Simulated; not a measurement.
# NbPtSe4: a trial structure relaxed, part 2 of 3

Aim: relax NbPtSe4 from this start, MgInCu4 type (F-43m, No. 216), and see where it ends.

DFT PBE, scalar-relativistic, plane waves, PAW.

## Step 3: Coarse relaxation


input.yaml

```yaml
crystal:
  lattice:
    - [0.0, 4.0003505087, 4.0003505087]
    - [4.0003505087, 0.0, 4.0003505087]
    - [4.0003505087, 4.0003505087, 0.0]
  atoms:
    - { symbol: Nb, position: [0.0, 0.0, 0.0] }
    - { symbol: Pt, position: [0.75, 0.75, 0.75] }
    - { symbol: Se, position: [0.375, 0.875, 0.375] }
    - { symbol: Se, position: [0.375, 0.375, 0.875] }
    - { symbol: Se, position: [0.375, 0.375, 0.375] }
    - { symbol: Se, position: [0.875, 0.375, 0.375] }
basis:
  ecutwfc: 420
kpoints:
  mp_grid: { grid: [4, 4, 4] }
hamiltonian:
  xc: pbe
scf:
  occupations: { method: gaussian, width: 0.1 }
  lower_state_search: "off"
output:
  forces: true
  stress: true
  eigenvalues: true
relax:
  adjacent_minimum: "off"
  f_tol: 0.04
  max_steps: 70
  cell: { stress_tol: 0.4 }
```

Launch:

```
> dft run input.yaml --threads 1 --pin off --max-ram 2560MiB --backend cpu --events-out ev --progress --plain --runs-dir out
```

Log:

```text
Warning: RAYON_NUM_THREADS=1 ignored (pool sized by the plan → 1); use --threads N
Engine: dft, aarch64-unknown-linux-gnu
Pseudopotentials: kind: paw
Pseudopotential: Nb, paw, valence charge 13, recommended cutoff 420 eV (normal), Nb.paw
Pseudopotential: Pt, paw, valence charge 18, recommended cutoff 420 eV (normal), Pt.paw
Pseudopotential: Se, paw, valence charge 16, recommended cutoff 420 eV (normal), Se.paw
Functional definition: PBE
  parameter kappa = 0.804
  parameter beta = 0.06672455060314922
  exchange = pbe_x(kappa = kappa, mu = beta*pi^2/3)
  correlation = pbe_c(beta = beta)
Crystal: 6 atoms, lattice volume = 128.034 Å³
Basis set: ecut = 420 eV, 2445 PW (Γ), exchange–correlation on 80×80×80 points (8 copies of the dense FFT grid, shifted against one another)
Bands: 57, of which v1, the nominal top of the filled ones, is band 48 counted from 1 (47 counted from 0)
Symmetry: 24 space group operations
Space group: F-43m (ITA 216), of the structure as read, at distance tolerance 5.0e-5 Å
k-points: 8 of 64 (time reversal used)
Non-local potential: Nb, projectors of the file, l = 0: 3, l = 1: 2, l = 2: 2, l = 3: 1
Non-local potential: Pt, projectors of the file, l = 0: 3, l = 1: 2, l = 2: 2, l = 3: 1
Non-local potential: Se, projectors of the file, l = 0: 2, l = 1: 2, l = 2: 3, l = 3: 1
PAW form: soft (Blöchl's): semilocal exchange-correlation on the pseudo side does not see the compensation charge
PAW one-centre angular grid: Nb, 590 points (default); XC on 64 Gauss nodes
PAW one-centre angular grid: Pt, 590 points (default); XC on 64 Gauss nodes
PAW one-centre angular grid: Se, 590 points (default); XC on 64 Gauss nodes
Initial density: superposition of atomic densities (neutral atoms: chi_scale 0, normalization atom), corrected by the library's trained network
Initial wavefunctions: pseudopotential atomic-orbital guess
Functional: x = pbe(κ = 0.804, μ = 0.2195149727645171), c = pbe(β = 0.06672455060314922)
SCF iter   1: F=—  HF=-38945.591779 eV  |F-HF|=—  |Δ(HF+E_count)|=         —  Δρ=8.19e-3  dr2=2.73e-1  ethr=1.77e-3  ⟨swp⟩=7.1  Hψ=1545  notcnv=0
preconditioner: auto → Resta (q_TF=auto, 2.596 Å⁻¹)  ε∞=10.4  [insulator: Δε(μ)=0.107 eV  Ē_g=6.682 eV  σ=0.100 eV  W_gap=0.55  n_scr=26 (ndim 8)  ℏωp=20.5 eV  f_vac=0.000  D(μ)=6.89/eV (n_scr^D=58)  ε∞_Penn≈10.4]
SCF iter   2: F=—  HF=-38945.581694 eV  |F-HF|=—  |Δ(HF+E_count)|=   1.01e-2  Δρ=3.90e-3  dr2=6.18e-2  ethr=2.88e-4  ⟨swp⟩=1.0  Hψ=528  notcnv=0
preconditioner: auto → Kerker (q_TF=auto, 2.596 Å⁻¹)  [metal: Δε(μ)=0.071 eV  Ē_g=6.662 eV  σ=0.100 eV  W_gap=0.37  n_scr=26 (ndim 8)  ℏωp=20.5 eV  f_vac=0.000  D(μ)=7.67/eV (n_scr^D=64)]
SCF iter   3: F=—  HF=-38945.578023 eV  |F-HF|=—  |Δ(HF+E_count)|=   3.67e-3  Δρ=6.61e-4  dr2=7.11e-4  ethr=6.51e-5  ⟨swp⟩=1.1  Hψ=445  notcnv=0
SCF iter   4: F=—  HF=-38945.578033 eV  |F-HF|=—  |Δ(HF+E_count)|=   9.38e-6  Δρ=2.20e-4  dr2=1.54e-4  ethr=7.49e-7  ⟨swp⟩=2.0  Hψ=592  notcnv=0
SCF iter   5: F=—  HF=-38945.578028 eV  |F-HF|=—  |Δ(HF+E_count)|=   4.62e-6  Δρ=8.13e-5  dr2=2.46e-5  ethr=1.62e-7  ⟨swp⟩=1.2  Hψ=446  notcnv=0
SCF iter   6: F=—  HF=-38945.578031 eV  |F-HF|=—  |Δ(HF+E_count)|=   2.78e-6  Δρ=2.60e-5  dr2=2.19e-6  ethr=2.59e-8  ⟨swp⟩=1.4  Hψ=509  notcnv=0
SCF iter   7: F=-38945.578030 eV  HF=-38945.578030 eV  |F-HF|=1.50e-8  |Δ(HF+E_count)|=   3.14e-7  Δρ=5.48e-6  dr2=4.65e-8  ethr=1.05e-10  ⟨swp⟩=6.9  Hψ=1978  notcnv=0
SCF 1 converged in 7 iterations: F = -38945.578030 eV  dr2 = 4.65e-8
relax step   1: F+E_penalty+E_count = -38945.57803037 eV  Δ(F+E_penalty+E_count) = +0.000e0 eV  max|allowed force component| = 1.153e-2 eV/Å  Δτ_max = 0.0000 Å  P = -6.468 GPa  Ω = 128.034 Å³  (7 SCF iters, dr2 threshold 1.00e-7 eV, accepted)
Crystal: 6 atoms, lattice volume = 111.131 Å³
Basis set: ecut = 420 eV, 2109 PW (Γ), exchange–correlation on 80×80×80 points (8 copies of the dense FFT grid, shifted against one another)
Initial density: handed on by an earlier stage of this run
Initial wavefunctions: those handed on with the density
iter 1 solved again at ethr=2.75e-3 eV; its pass at ethr=3.10e-3 eV (dr2=2.61e0 eV) is discarded
SCF iter   1: F=—  HF=-38945.898483 eV  |F-HF|=—  |Δ(HF+E_count)|=         —  Δρ=2.71e-2  dr2=2.60e0  ethr=2.75e-3  ⟨swp⟩=1.0  Hψ=1974  notcnv=0
preconditioner: auto → Kerker (q_TF=auto, 2.658 Å⁻¹)  [metal: Δε(μ)=0.027 eV  Ē_g=7.398 eV  σ=0.100 eV  W_gap=0.15  n_scr=26 (ndim 8)  ℏωp=22.0 eV  f_vac=0.000  D(μ)=9.55/eV (n_scr^D=112)]
SCF iter   2: F=—  HF=-38945.787893 eV  |F-HF|=—  |Δ(HF+E_count)|=   1.11e-1  Δρ=1.36e-2  dr2=6.98e-1  ethr=2.74e-3  ⟨swp⟩=1.0  Hψ=456  notcnv=0
SCF iter   3: F=—  HF=-38945.743793 eV  |F-HF|=—  |Δ(HF+E_count)|=   4.41e-2  Δρ=1.85e-3  dr2=1.12e-2  ethr=7.35e-4  ⟨swp⟩=2.0  Hψ=487  notcnv=0
SCF iter   4: F=—  HF=-38945.743074 eV  |F-HF|=—  |Δ(HF+E_count)|=   7.20e-4  Δρ=3.78e-4  dr2=1.76e-4  ethr=1.18e-5  ⟨swp⟩=2.2  Hψ=601  notcnv=0
SCF iter   5: F=—  HF=-38945.742954 eV  |F-HF|=—  |Δ(HF+E_count)|=   1.20e-4  Δρ=1.76e-4  dr2=4.39e-5  ethr=1.86e-7  ⟨swp⟩=2.0  Hψ=786  notcnv=0
SCF iter   6: F=—  HF=-38945.742949 eV  |F-HF|=—  |Δ(HF+E_count)|=   4.26e-6  Δρ=4.67e-5  dr2=2.08e-6  ethr=4.62e-8  ⟨swp⟩=2.5  Hψ=803  notcnv=0
SCF iter   7: F=-38945.742949 eV  HF=-38945.742949 eV  |F-HF|=2.30e-7  |Δ(HF+E_count)|=   2.04e-8  Δρ=1.20e-5  dr2=3.29e-7  ethr=6.32e-10  ⟨swp⟩=6.1  Hψ=1974  notcnv=0
SCF 2 converged in 7 iterations: F = -38945.742949 eV  dr2 = 3.29e-7
relax step   2: F+E_penalty+E_count = -38945.74294915 eV  Δ(F+E_penalty+E_count) = -1.649e-1 eV  max|allowed force component| = 2.354e-3 eV/Å  Δτ_max = 0.0020 Å  P = +4.901 GPa  Ω = 111.131 Å³  energy of the carried Pulay correction = +2.048e-3 eV  (7 SCF iters, dr2 threshold 6.00e-7 eV, accepted)
Crystal: 6 atoms, lattice volume = 117.836 Å³
Basis set: ecut = 420 eV, 2277 PW (Γ), exchange–correlation on 80×80×80 points (8 copies of the dense FFT grid, shifted against one another)
iter 1 solved again at ethr=5.65e-4 eV; its pass at ethr=3.10e-3 eV (dr2=5.37e-1 eV) is discarded
SCF iter   1: F=—  HF=-38945.857791 eV  |F-HF|=—  |Δ(HF+E_count)|=         —  Δρ=1.17e-2  dr2=5.37e-1  ethr=5.65e-4  ⟨swp⟩=1.0  Hψ=1889  notcnv=0
preconditioner: auto → Resta (q_TF=auto, 2.632 Å⁻¹)  ε∞=9.9  [insulator: Δε(μ)=0.148 eV  Ē_g=7.158 eV  σ=0.100 eV  W_gap=0.70  n_scr=26 (ndim 8)  ℏωp=21.4 eV  f_vac=0.000  D(μ)=5.45/eV (n_scr^D=58)  ε∞_Penn≈9.9]
SCF iter   2: F=—  HF=-38945.830510 eV  |F-HF|=—  |Δ(HF+E_count)|=   2.73e-2  Δρ=5.39e-3  dr2=1.19e-1  ethr=5.65e-4  ⟨swp⟩=1.0  Hψ=456  notcnv=0
SCF iter   3: F=—  HF=-38945.823087 eV  |F-HF|=—  |Δ(HF+E_count)|=   7.42e-3  Δρ=7.59e-4  dr2=1.03e-3  ethr=1.25e-4  ⟨swp⟩=1.0  Hψ=456  notcnv=0
SCF iter   4: F=—  HF=-38945.823136 eV  |F-HF|=—  |Δ(HF+E_count)|=   4.85e-5  Δρ=3.41e-4  dr2=3.76e-4  ethr=1.09e-6  ⟨swp⟩=2.9  Hψ=874  notcnv=0
SCF iter   5: F=—  HF=-38945.823097 eV  |F-HF|=—  |Δ(HF+E_count)|=   3.88e-5  Δρ=1.57e-4  dr2=8.18e-5  ethr=3.96e-7  ⟨swp⟩=1.9  Hψ=596  notcnv=0
SCF iter   6: F=—  HF=-38945.823093 eV  |F-HF|=—  |Δ(HF+E_count)|=   4.08e-6  Δρ=3.58e-5  dr2=3.86e-6  ethr=8.61e-8  ⟨swp⟩=1.0  Hψ=456  notcnv=0
SCF iter   7: F=-38945.823093 eV  HF=-38945.823093 eV  |F-HF|=1.57e-7  |Δ(HF+E_count)|=   1.83e-7  Δρ=8.04e-6  dr2=1.84e-7  ethr=6.32e-10  ⟨swp⟩=4.6  Hψ=1422  notcnv=0
SCF 3 converged in 7 iterations: F = -38945.823093 eV  dr2 = 1.84e-7
relax step   3: F+E_penalty+E_count = -38945.82309258 eV  Δ(F+E_penalty+E_count) = -8.014e-2 eV  max|allowed force component| = 1.339e-3 eV/Å  Δτ_max = 0.0006 Å  P = -0.727 GPa  Ω = 117.836 Å³  energy of the carried Pulay correction = +1.202e-3 eV  (7 SCF iters, dr2 threshold 6.00e-7 eV, accepted)
Crystal: 6 atoms, lattice volume = 116.924 Å³
iter 1 solved again at ethr=1.02e-5 eV; its pass at ethr=3.10e-3 eV (dr2=9.65e-3 eV) is discarded
SCF iter   1: F=—  HF=-38945.826005 eV  |F-HF|=—  |Δ(HF+E_count)|=         —  Δρ=1.59e-3  dr2=9.65e-3  ethr=1.02e-5  ⟨swp⟩=1.0  Hψ=1445  notcnv=0
preconditioner: auto → Kerker (q_TF=auto, 2.635 Å⁻¹)  [metal: Δε(μ)=0.065 eV  Ē_g=7.149 eV  σ=0.100 eV  W_gap=0.35  n_scr=26 (ndim 8)  ℏωp=21.4 eV  f_vac=0.000  D(μ)=7.36/eV (n_scr^D=64)]
SCF iter   2: F=—  HF=-38945.825616 eV  |F-HF|=—  |Δ(HF+E_count)|=   3.90e-4  Δρ=8.04e-4  dr2=2.63e-3  ethr=1.02e-5  ⟨swp⟩=1.0  Hψ=456  notcnv=0
SCF iter   3: F=—  HF=-38945.825458 eV  |F-HF|=—  |Δ(HF+E_count)|=   1.58e-4  Δρ=1.02e-4  dr2=3.34e-5  ethr=2.76e-6  ⟨swp⟩=1.0  Hψ=456  notcnv=0
SCF iter   4: F=—  HF=-38945.825471 eV  |F-HF|=—  |Δ(HF+E_count)|=   1.30e-5  Δρ=2.54e-5  dr2=7.61e-7  ethr=3.52e-8  ⟨swp⟩=1.9  Hψ=503  notcnv=0
iter 5 did not close the SCF: its close was put off for the readings that it lacked (scf_convergence_deferred on its scf_iter line)
SCF iter   5: F=-38945.825471 eV  HF=-38945.825471 eV  |F-HF|=3.27e-8  |Δ(HF+E_count)|=   6.36e-8  Δρ=7.76e-6  dr2=8.59e-8  ethr=8.01e-10  ⟨swp⟩=2.1  Hψ=813  notcnv=0
SCF iter   6: F=-38945.825471 eV  HF=-38945.825471 eV  |F-HF|=6.34e-9  |Δ(HF+E_count)|=   6.95e-9  Δρ=2.15e-6  dr2=9.27e-9  ethr=9.04e-11  ⟨swp⟩=1.6  Hψ=1342  notcnv=0
SCF 4 converged in 6 iterations: F = -38945.825471 eV  dr2 = 9.27e-9
relax step   4: F+E_penalty+E_count = -38945.82547099 eV  Δ(F+E_penalty+E_count) = -2.378e-3 eV  max|allowed force component| = 1.925e-4 eV/Å  Δτ_max = 0.0001 Å  P = -0.064 GPa  Ω = 116.924 Å³  energy of the carried Pulay correction = +1.314e-3 eV  (6 SCF iters, dr2 threshold 6.00e-7 eV, accepted)
Initial wavefunctions: pseudopotential atomic-orbital guess (no wavefunctions were taken with the density)
iter 1 solved again at ethr=1.23e-7 eV; its pass at ethr=3.10e-3 eV (dr2=1.17e-4 eV) is discarded
SCF iter   1: F=—  HF=-38945.823854 eV  |F-HF|=—  |Δ(HF+E_count)|=         —  Δρ=1.20e-4  dr2=2.57e-6  ethr=1.23e-7  ⟨swp⟩=3.0  Hψ=2581  notcnv=0
preconditioner: auto → Kerker (q_TF=auto, 2.635 Å⁻¹)  [metal: Δε(μ)=0.080 eV  Ē_g=7.155 eV  σ=0.100 eV  W_gap=0.42  n_scr=26 (ndim 8)  ℏωp=21.4 eV  f_vac=0.000  D(μ)=7.09/eV (n_scr^D=64)]
SCF iter   2: F=—  HF=-38945.823856 eV  |F-HF|=—  |Δ(HF+E_count)|=   2.32e-6  Δρ=6.31e-5  dr2=7.75e-7  ethr=2.70e-9  ⟨swp⟩=2.0  Hψ=825  notcnv=0
SCF iter   3: F=—  HF=-38945.823857 eV  |F-HF|=—  |Δ(HF+E_count)|=   6.36e-7  Δρ=1.70e-5  dr2=6.39e-8  ethr=8.15e-10  ⟨swp⟩=2.0  Hψ=817  notcnv=0
iter 4 did not close the SCF: its close was put off for the readings that it lacked (scf_convergence_deferred on its scf_iter line)
SCF iter   4: F=-38945.823857 eV  HF=-38945.823857 eV  |F-HF|=1.73e-9  |Δ(HF+E_count)|=   5.14e-8  Δρ=2.13e-6  dr2=3.35e-9  ethr=6.73e-11  ⟨swp⟩=2.0  Hψ=831  notcnv=0
iter 5 did not close the SCF: its close was put off for the readings that it lacked (scf_convergence_deferred on its scf_iter line)
SCF iter   5: F=-38945.823857 eV  HF=-38945.823857 eV  |F-HF|=9.46e-11  |Δ(HF+E_count)|=  4.87e-10  Δρ=4.06e-7  dr2=1.59e-10  ethr=3.53e-12  ⟨swp⟩=2.8  Hψ=743  notcnv=0
SCF iter   6: F=-38945.823857 eV  HF=-38945.823857 eV  |F-HF|=1.46e-11  |Δ(HF+E_count)|=  3.64e-11  Δρ=5.44e-8  dr2=8.64e-12  ethr=1.00e-12  ⟨swp⟩=2.0  Hψ=1301  notcnv=0
SCF 5 converged in 6 iterations: F = -38945.823857 eV  dr2 = 8.64e-12
relax step   5: F+E_penalty+E_count = -38945.82385689 eV  Δ(F+E_penalty+E_count) = +1.614e-3 eV  max|allowed force component| = 1.836e-4 eV/Å  Δτ_max = 0.0000 Å  P = -0.059 GPa  Ω = 116.924 Å³  stress off target by 5.86e-2 GPa  SCF on the basis re-selected at this cell (its energy is not comparable with the rows above)  (6 SCF iters)
basis re-selected at this cell: Δ(F+E_penalty+E_count) = +1.614e-3 eV, ΔP = +0.005 GPa vs the last step (what re-selecting the basis moved, of the pressure what is left beyond the Pulay correction that the steps carried, after the strain that the cell walked since its last selection, with what the two solves' SCF thresholds leave and, on support functions, any second-order correction that the steps lacked; it is no measure of the basis error at this ecutwfc). This SCF's stress stands 5.86e-2 GPa from its target on what of the cell is left free (relax.cell.stress_tol is 4.00e-1 GPa) and its largest allowed force component is 1.84e-4 eV/Å (relax.f_tol is 4.00e-2 eV/Å): within both
SCF converged after 6 iterations
Free energy (F): -38945.823857 eV
Harris-Foulkes:  -38945.823857 eV  (|F-HF|=1.46e-11)
Internal energy: -38945.788411 eV  (E = F + TS)
E sigma→0 (E₀):  -38945.806134 eV
Entropy (-TS):   -0.035446 eV (-5.908 meV/atom)
Fermi energy:    14.151204 eV
--- Per-component energies (eV) ---
  E_band       = -1636.520915
  E_kinetic    = 1496.847601
  E_local      = -11022.477288  (includes V_loc(G=0)·N_el)
  E_nonlocal   = -2050.541258
  E_hartree    = 5186.314348
  E_xc         = -849.435521
  E_vxc        = -902.241202  (∫ρ·V_xc dr)
  E_paw        = -20178.075285  (= ΣΔE_a)
  E_vpaw       = 469.264688  (= ΣTr[D̂ρ^β])
  E_aug_tail   = -0.002142  (compensation charges beyond the density's cutoff)
  E_ewald      = -11528.418866
  E_smearing   = -0.035446  (= −TS)
  E_closure    = 0.000000  (closes the sum)
  Σ components = -38945.823857   (vs F -38945.823857, Δ=0.00e0)
--- Forces (eV/Å), atoms counted from 1 ---
  atom   1  Nb    -0.00000000     0.00000000    -0.00000000
  atom   2  Pt     0.00000000    -0.00000000    -0.00000000
  atom   3  Se     0.00018360    -0.00018360     0.00018360
  atom   4  Se     0.00018360     0.00018360    -0.00018360
  atom   5  Se    -0.00018360    -0.00018360    -0.00018360
  atom   6  Se    -0.00018360     0.00018360     0.00018360
  max |Σ_I F_I| component: 7.98e-17 eV/Å
--- Stress (GPa, compression-positive) ---
       -0.058559       0.000000       0.000000
        0.000000      -0.058559      -0.000000
        0.000000      -0.000000      -0.058559
  P = ⅓ Tr σ = -0.0586 GPa (-0.586 kbar)
--- Band table (eV; the first three rows and the last of 8) ---
  k-point 0: bands = ["-83.0392", "-42.0119", "-37.2932", "-37.2932", "-37.2932", "-34.9595", "-34.9400", "-34.9400", "-34.9400", "-34.9320", "-34.9320", "-34.9169", "-34.9169", "-34.9169", "-34.8983", "-34.8983", "-34.8983", "-34.8630", "-34.8630", "-34.8630", "-34.8588", "-34.8588", "-34.8533", "-34.8533", "-34.8533", "-18.0035", "-18.0035", "-18.0035", "-3.0051", "1.4725", "1.4725", "1.4725", "4.9927", "7.5493", "7.5493", "7.5493", "8.6248", "8.6248", "11.5036", "12.2980", "12.2980", "12.2980", "13.2224", "13.2224", "14.7121", "14.7121", "14.7121", "15.3764", "15.3764", "15.5014", "15.5014", "15.5014", "16.5243", "16.5243", "16.5243", "17.0573", "17.0573"]
  k-point 1: bands = ["-83.0392", "-42.0119", "-37.2932", "-37.2932", "-37.2932", "-34.9564", "-34.9389", "-34.9382", "-34.9382", "-34.9292", "-34.9292", "-34.9210", "-34.9169", "-34.9169", "-34.9022", "-34.9022", "-34.8983", "-34.8631", "-34.8622", "-34.8622", "-34.8590", "-34.8590", "-34.8546", "-34.8546", "-34.8533", "-18.0045", "-18.0036", "-18.0036", "-2.7049", "0.4308", "1.3908", "1.3908", "5.9449", "7.8997", "7.9122", "7.9122", "9.0580", "9.0580", "11.9510", "11.9510", "12.0067", "12.5944", "13.0176", "13.0176", "13.7267", "13.7267", "13.8501", "14.6876", "14.8839", "14.8839", "15.1743", "15.1743", "15.5514", "16.4815", "16.8694", "16.8694", "18.2474"]
  k-point 2: bands = ["-83.0392", "-42.0119", "-37.2932", "-37.2932", "-37.2932", "-34.9530", "-34.9371", "-34.9371", "-34.9360", "-34.9272", "-34.9234", "-34.9234", "-34.9175", "-34.9175", "-34.9080", "-34.9080", "-34.8983", "-34.8631", "-34.8609", "-34.8609", "-34.8590", "-34.8590", "-34.8565", "-34.8565", "-34.8533", "-18.0054", "-18.0037", "-18.0037", "-2.2282", "-0.5397", "1.3141", "1.3141", "6.2027", "8.2132", "8.2132", "9.9366", "10.4339", "10.4339", "10.6201", "10.6201", "11.1946", "11.6215", "12.6427", "12.6427", "13.0821", "13.2366", "13.2366", "14.2498", "14.2498", "15.1976", "15.2029", "15.2029", "15.6029", "16.9945", "16.9965", "16.9965", "19.3072"]
  k-point 7: bands = ["-83.0392", "-42.0119", "-37.2932", "-37.2932", "-37.2932", "-34.9453", "-34.9450", "-34.9327", "-34.9325", "-34.9268", "-34.9266", "-34.9208", "-34.9207", "-34.9121", "-34.9118", "-34.9057", "-34.9056", "-34.8619", "-34.8618", "-34.8597", "-34.8596", "-34.8580", "-34.8579", "-34.8556", "-34.8556", "-18.0049", "-18.0046", "-18.0042", "-1.4655", "-1.4105", "1.1393", "1.1490", "8.1120", "8.1269", "8.1886", "8.4042", "10.3805", "10.4596", "10.7689", "10.8655", "11.8425", "12.1527", "12.5594", "12.6474", "12.9647", "13.3082", "13.5559", "13.9149", "13.9451", "14.2735", "14.8840", "15.2052", "15.6419", "16.0941", "16.6777", "17.9029", "19.2077"]
--- Relaxed structure (4 steps of the walk, 4 accepted, 1 SCFs on fresh bases) ---
  F+E_penalty+E_count = -38945.82385689 eV   max|allowed force component| = 1.836e-4 eV/Å   (the final SCF, on the basis selected at the relaxed cell)
  cell:  # Å, volume = 116.9245 Å³
    - [-7.643058049343385e-33, 3.881132704830945, 3.881132704830945]
    - [3.881132704830945, -8.57137114158655e-33, 3.881132704830945]
    - [3.881132704830945, 3.881132704830945, -1.1119057158034345e-32]
  atoms:
    - { symbol: Nb, position: [7.622628575881222e-21, 1.2139741806031423e-20, -2.56910814964871e-20] }
    - { symbol: Pt, position: [0.75, 0.75, 0.75] }
    - { symbol: Se, position: [0.37488577601498774, 0.8753426719550366, 0.37488577601498774] }
    - { symbol: Se, position: [0.37488577601498774, 0.37488577601498774, 0.8753426719550366] }
    - { symbol: Se, position: [0.37488577601498774, 0.37488577601498774, 0.37488577601498774] }
    - { symbol: Se, position: [0.8753426719550366, 0.37488577601498774, 0.37488577601498774] }
```

It took 28 s on 1 thread of Arm Neoverse V1, shared host; peak memory 0.4 GiB.

Step by step:

| step | energy from step 1 (eV/cell) | largest force component (eV/Å) | pressure (GPa) | volume (Å³) |
| --- | --- | --- | --- | --- |
| 1 | 0.0000 | 0.0115 | -6.47 | 128.03 |
| 2 | -0.1649 | 0.0024 | 4.90 | 111.13 |
| 3 | -0.2451 | 0.0013 | -0.73 | 117.84 |
| 4 | -0.2474 | 0.0002 | -0.06 | 116.92 |
| 5 | -0.2458 | 0.0002 | -0.06 | 116.92 |

Step 1 is the start. Step 5 repeats the geometry before it on a plane-wave basis chosen anew for that cell, so its energy need not be comparable with the rows above.

Lengths and angles in the start's conventional setting:

|  | before | after | change |
| --- | --- | --- | --- |
| a (Å) | 8.001 | 7.762 | -3.0 % |
| b (Å) | 8.001 | 7.762 | -3.0 % |
| c (Å) | 8.001 | 7.762 | -3.0 % |
| volume (Å³/atom) | 21.34 | 19.49 | -8.7 % |
| shortest distance (Å) | 2.829 | 2.742 | -3.1 % |
| space group (0.01 Å) | F-43m | F-43m | same |

The run keeps the 24 symmetry operations of the start, so it could not have lowered the symmetry.

(Continued in part 3 of 3.)
